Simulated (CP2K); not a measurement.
# UBLYP-D4/SZV-GTH (core potential, ngrids 5) run of CH3F2Si (SMILES C[Si](F)F)

What is the energy difference between two shapes of CH3F2Si at UBLYP-D4/SZV-GTH (core potential, ngrids 5)? 

The calculation is run with CP2K 2026.2.

### 1 The system as given

The species is CH3F2Si (7 atoms), meant as a doublet with charge 0. As SMILES, `C[Si](F)F`. The coordinates come from a PBE0-D4/def2-TZVP relaxation.

Bond lengths: C1–Si2 1.860 Å, Si2–F3 1.598 Å, Si2–F4 1.598 Å, C1–H5 1.091 Å, C1–H6 1.091 Å, C1–H7 1.094 Å. Angles: C1–Si2–F3 108.7°, C1–Si2–F4 108.7°, F3–Si2–F4 106.1°, Si2–C1–H5 110.5°, Si2–C1–H6 110.5°, Si2–C1–H7 108.7°, H5–C1–H6 109.0°, H5–C1–H7 109.0°, H6–C1–H7 109.0°.

### 2 Energy and gradient at UBLYP-D4/SZV-GTH (core potential, ngrids 5)

File mol.inp:

```
&FORCE_EVAL
   METHOD QUICKSTEP
   &DFT
      BASIS_SET_FILE_NAME GTH_BASIS_SETS
      POTENTIAL_FILE_NAME GTH_POTENTIALS
      MULTIPLICITY 2
      SPIN_POLARIZED T
      &QS
         METHOD GAPW
         EPS_DEFAULT 1.0E-10
      &END QS
      # plane-wave cutoff in Ry
      &MGRID
         CUTOFF 280
         REL_CUTOFF 40
         NGRIDS 5
      &END MGRID
      # isolated system
      &POISSON
         PERIODIC NONE
         POISSON_SOLVER MULTIPOLE
      &END POISSON
      &SCF
         SCF_GUESS ATOMIC
         EPS_SCF 1.0E-06
         MAX_SCF 40
         &OT
            MINIMIZER DIIS
            PRECONDITIONER FULL_ALL
         &END OT
         &OUTER_SCF
            EPS_SCF 1.0E-06
            MAX_SCF 2
         &END OUTER_SCF
      &END SCF
      # functional
      &XC
         &XC_FUNCTIONAL
            &GGA_X_B88
            &END GGA_X_B88
            &GGA_C_LYP
            &END GGA_C_LYP
         &END XC_FUNCTIONAL
         &VDW_POTENTIAL
            POTENTIAL_TYPE PAIR_POTENTIAL
            &PAIR_POTENTIAL
               TYPE DFTD4
               REFERENCE_FUNCTIONAL BLYP
            &END PAIR_POTENTIAL
         &END VDW_POTENTIAL
      &END XC
      &PRINT
         &MOMENTS
            PERIODIC F
            REFERENCE COM
            MAX_MOMENT 1
         &END MOMENTS
         &MO_CUBES
            NLUMO 2
            NHOMO -1
            WRITE_CUBE F
         &END MO_CUBES
         &HIRSHFELD OFF
         &END HIRSHFELD
      &END PRINT
   &END DFT
   &SUBSYS
      # box in angstrom
      &CELL
         ABC 9.3 10.7 9.8
         PERIODIC NONE
      &END CELL
      &COORD
         UNIT bohr
         C     -0.5181629     1.3776103    -0.4119603
         Si     1.4836240    -1.4936395    -0.0859825
         F      2.0359909    -1.9607798     2.8455496
         F     -0.0961871    -3.8867887    -1.0317905
         H     -1.0189403     1.6890372    -2.3876690
         H      0.4775338     3.0381127     0.2972539
         H     -2.2483961     1.1079464     0.6882383
      &END COORD
      &TOPOLOGY
         &CENTER_COORDINATES
         &END CENTER_COORDINATES
      &END TOPOLOGY
      &KIND C
         BASIS_SET SZV-GTH-q4
         POTENTIAL GTH-BLYP-q4
      &END KIND
      &KIND Si
         BASIS_SET SZV-GTH-q4
         POTENTIAL GTH-BLYP-q4
      &END KIND
      &KIND F
         BASIS_SET SZV-GTH-q7
         POTENTIAL GTH-BLYP-q7
      &END KIND
      &KIND H
         BASIS_SET SZV-GTH-q1
         POTENTIAL GTH-BLYP-q1
      &END KIND
   &END SUBSYS
   &PRINT
      &FORCES ON
      &END FORCES
   &END PRINT
&END FORCE_EVAL

&GLOBAL
   PROJECT mol
   RUN_TYPE ENERGY_FORCE
   PRINT_LEVEL MEDIUM
&END GLOBAL
```

Launch:

```bash
$ OMP_NUM_THREADS=1 cp2k.psmp -i mol.inp > mol.out 2>&1
```

Output, shortened:

```text
CP2K| version string:                                       CP2K version 2026.2
[...]
 GLOBAL| Method name                                                        CP2K
[...]
 GLOBAL| Run type                                                   ENERGY_FORCE
[...]
 DFT| Spin unrestricted (spin-polarized) Kohn-Sham calculation               UKS
 DFT| Multiplicity                                                             2
[...]
 DFT| Charge                                                                   0
[...]
 FUNCTIONAL| GGA_X_B88:
[...]
 FUNCTIONAL| GGA_C_LYP:
[...]
 QS| Method:                                                                GAPW
[...]
 QS| Density cutoff [a.u.]:                                                140.0
[...]
 QS| Relative density cutoff [a.u.]:                                        20.0
[...]
                             - Atoms:                                          7
[...]
                             - Spherical basis functions:                     19
[...]
 Number of electrons:                                                         13
[...]
     1 OT DIIS     0.15E+00    1.0     0.13029437       -58.3555169590 -5.84E+01
[...]
    20 OT DIIS     0.15E+00    1.1     0.00000073       -59.5449203649 -1.55E-10
  *** SCF run converged in    20 steps ***
[...]
  Overlap energy of the core charge distribution:               0.00000087719160
  Self energy of the core charge distribution:               -157.12057309039665
  Core Hamiltonian energy:                                     45.07002239030136
  Hartree energy:                                              64.82788862900030
  Exchange-correlation energy:                                -12.61659755513195
  Dispersion energy:                                           -0.00935582988893
[...]
                     Mulliken Population Analysis
 #  Atom  Element  Kind  Atomic population (alpha,beta) Net charge  Spin moment
       1     C        1         2.602394     2.510766    -1.113160     0.091628
       2     Si       2         1.635018     0.961723     1.403260     0.673295
       3     F        3         3.807891     3.691018    -0.498909     0.116874
       4     F        3         3.807903     3.691149    -0.499052     0.116755
       5     H        4         0.379971     0.385122     0.234907    -0.005150
       6     H        4         0.380440     0.385600     0.233959    -0.005160
       7     H        4         0.386382     0.374623     0.238995     0.011759
 # Total charge and spin       13.000000    12.000000    -0.000000     1.000000
[...]
  Dipole moment [Debye]
    X=  0.2863840E+00 Y=  0.1285882E+01 Z= -0.8011884E+00  Total=      1.5418854
[...]
 HOMO - LUMO gap [eV] :    4.691769
[...]
 ENERGY| Total FORCE_EVAL ( QS ) energy [hartree]            -59.544920365066467
 FORCES| Atomic forces [hartree/bohr]
 FORCES|   Atom     x               y               z               |f|
 FORCES|      1  1.45449233E-02 -2.84549562E-02  6.29536762E-03   3.25710144E-02
 FORCES|      2  7.45259426E-02  6.18158356E-02 -7.18084333E-02   1.20547770E-01
 FORCES|      3  1.88082363E-02 -1.59821104E-02  1.09804818E-01   1.12544550E-01
 FORCES|      4 -6.05745354E-02 -8.81527919E-02 -3.53016945E-02   1.12633915E-01
 FORCES|      5 -1.90646627E-02  1.34869393E-02 -6.97091914E-02   7.35168706E-02
 FORCES|      6  3.32945990E-02  6.07286741E-02  2.43954347E-02   7.34277836E-02
 FORCES|      7 -6.17738491E-02 -4.14938385E-03  3.65277093E-02   7.18853209E-02
 FORCES| Sum    -2.39346207E-04 -7.07793440E-04  2.04010499E-04
 FORCES| Total atomic force                                       7.74518202E-04
[...]
```

Wall time 25 s (1 thread of Arm Neoverse V2, shared host); peak memory 0.64 GiB.

### 3 The distorted shape, same level

File gas.inp:

```
&FORCE_EVAL
   METHOD QS
   &DFT
      BASIS_SET_FILE_NAME GTH_BASIS_SETS
      POTENTIAL_FILE_NAME GTH_POTENTIALS
      CHARGE 0
      MULTIPLICITY 2
      LSD T
      &QS
         METHOD GAPW
         EPS_DEFAULT 1.0E-10
      &END QS
      &MGRID
         CUTOFF 280
         REL_CUTOFF 40
         NGRIDS 5
      &END MGRID
      &POISSON
         PERIODIC NONE
         POISSON_SOLVER MULTIPOLE
      &END POISSON
      &SCF
         SCF_GUESS ATOMIC
         EPS_SCF 1.0E-06
         MAX_SCF 40
         &OT ON
            MINIMIZER DIIS
            PRECONDITIONER FULL_ALL
         &END OT
         &OUTER_SCF
            EPS_SCF 1.0E-06
            MAX_SCF 2
         &END OUTER_SCF
      &END SCF
      &XC
         &XC_FUNCTIONAL
            &GGA_X_B88
            &END GGA_X_B88
            &GGA_C_LYP
            &END GGA_C_LYP
         &END XC_FUNCTIONAL
         &VDW_POTENTIAL
            POTENTIAL_TYPE PAIR_POTENTIAL
            &PAIR_POTENTIAL
               TYPE DFTD4
               REFERENCE_FUNCTIONAL BLYP
            &END PAIR_POTENTIAL
         &END VDW_POTENTIAL
      &END XC
      &PRINT
         &MOMENTS
            PERIODIC F
            REFERENCE COM
            MAX_MOMENT 1
         &END MOMENTS
         &MO_CUBES
            NLUMO 2
            NHOMO -1
            WRITE_CUBE F
         &END MO_CUBES
         &HIRSHFELD OFF
         &END HIRSHFELD
      &END PRINT
   &END DFT
   &SUBSYS
      &CELL
         ABC [angstrom] 9.3 10.7 9.8
         PERIODIC NONE
      &END CELL
      &COORD
         UNIT bohr
         C     -0.3725973     1.5073174    -0.4232231
         Si     1.5839325    -1.5934738    -0.1000969
         F      2.0298852    -2.0517267     3.1090303
         F     -0.1326399    -3.8930475    -0.9219804
         H     -1.0822518     1.5459585    -2.2149367
         H      0.4903537     3.0531738     0.4869635
         H     -2.2442369     1.1237767     0.3793644
      &END COORD
      &TOPOLOGY
         &CENTER_COORDINATES
         &END CENTER_COORDINATES
      &END TOPOLOGY
      &KIND C
         BASIS_SET SZV-GTH-q4
         POTENTIAL GTH-BLYP-q4
      &END KIND
      &KIND Si
         BASIS_SET SZV-GTH-q4
         POTENTIAL GTH-BLYP-q4
      &END KIND
      &KIND F
         BASIS_SET SZV-GTH-q7
         POTENTIAL GTH-BLYP-q7
      &END KIND
      &KIND H
         BASIS_SET SZV-GTH-q1
         POTENTIAL GTH-BLYP-q1
      &END KIND
   &END SUBSYS
   &PRINT
      &FORCES ON
      &END FORCES
   &END PRINT
&END FORCE_EVAL

&GLOBAL
   PROJECT_NAME gas
   RUN_TYPE ENERGY_FORCE
   PRINT_LEVEL MEDIUM
&END GLOBAL
```

Launch:

```bash
$ OMP_NUM_THREADS=1 cp2k.psmp -i gas.inp -o gas.out
```

Output, shortened:

```text
CP2K| version string:                                       CP2K version 2026.2
[...]
 GLOBAL| Method name                                                        CP2K
[...]
 GLOBAL| Run type                                                   ENERGY_FORCE
[...]
 DFT| Spin unrestricted (spin-polarized) Kohn-Sham calculation               UKS
 DFT| Multiplicity                                                             2
[...]
 DFT| Charge                                                                   0
[...]
 FUNCTIONAL| GGA_X_B88:
[...]
 FUNCTIONAL| GGA_C_LYP:
[...]
 QS| Method:                                                                GAPW
[...]
 QS| Density cutoff [a.u.]:                                                140.0
[...]
 QS| Relative density cutoff [a.u.]:                                        20.0
[...]
                             - Atoms:                                          7
[...]
                             - Spherical basis functions:                     19
[...]
 Number of electrons:                                                         13
[...]
     1 OT DIIS     0.15E+00    1.0     0.12727497       -58.3683531996 -5.84E+01
[...]
    21 OT DIIS     0.15E+00    1.1     0.00000075       -59.5320175041 -2.36E-10
  *** SCF run converged in    21 steps ***
[...]
  Overlap energy of the core charge distribution:               0.00000299078540
  Self energy of the core charge distribution:               -157.12057309039665
  Core Hamiltonian energy:                                     44.88257888587499
  Hartree energy:                                              64.98148796196729
  Exchange-correlation energy:                                -12.58224243731240
  Dispersion energy:                                           -0.00923871838686
[...]
  Dipole moment [Debye]
    X=  0.1508244E+00 Y=  0.9160234E+00 Z= -0.1262121E+01  Total=      1.5667789
[...]
 HOMO - LUMO gap [eV] :    3.662669
[...]
 ENERGY| Total FORCE_EVAL ( QS ) energy [hartree]            -59.532017504331904
[...]
```

Wall time 26 s (1 thread of Arm Neoverse V2, shared host); peak memory 0.64 GiB.

### 4 Outcome

At UBLYP-D4/SZV-GTH (core potential, ngrids 5):

| quantity | value |
| --- | --- |
| first shape: total energy | -59.54492 Eh |
| first shape: dipole moment | 1.54 D |
| first shape: HOMO energy (highest over α and β) | -5.82 eV |
| first shape: LUMO energy (lowest over α and β) | -4.51 eV |
| first shape: dispersion energy | -24.56 kJ/mol |
| first shape: ⟨S²⟩ | 0.750 |
| first shape: largest force on an atom | 6.199 eV/Å |
| distorted shape: total energy | -59.53202 Eh |
| distorted shape: dipole moment | 1.57 D |
| distorted shape: HOMO energy (highest over α and β) | -6.22 eV |
| distorted shape: LUMO energy (lowest over α and β) | -4.98 eV |
| distorted shape: dispersion energy | -24.26 kJ/mol |
| distorted shape: ⟨S²⟩ | 0.751 |
| distorted shape: largest force on an atom | 8.098 eV/Å |
| energy change with the atoms displaced | 0.351 eV |

In words: With the atoms displaced the energy rises by 0.35 eV (33.9 kJ/mol). The first shape isn't relaxed at this level, so the change isn't measured from a minimum. The minimal basis adds a large error of its own. The largest force (first shape) is 6.20 eV/Å: too large for a shape near rest; a basis without polarisation functions on a geometry from another level can give that.
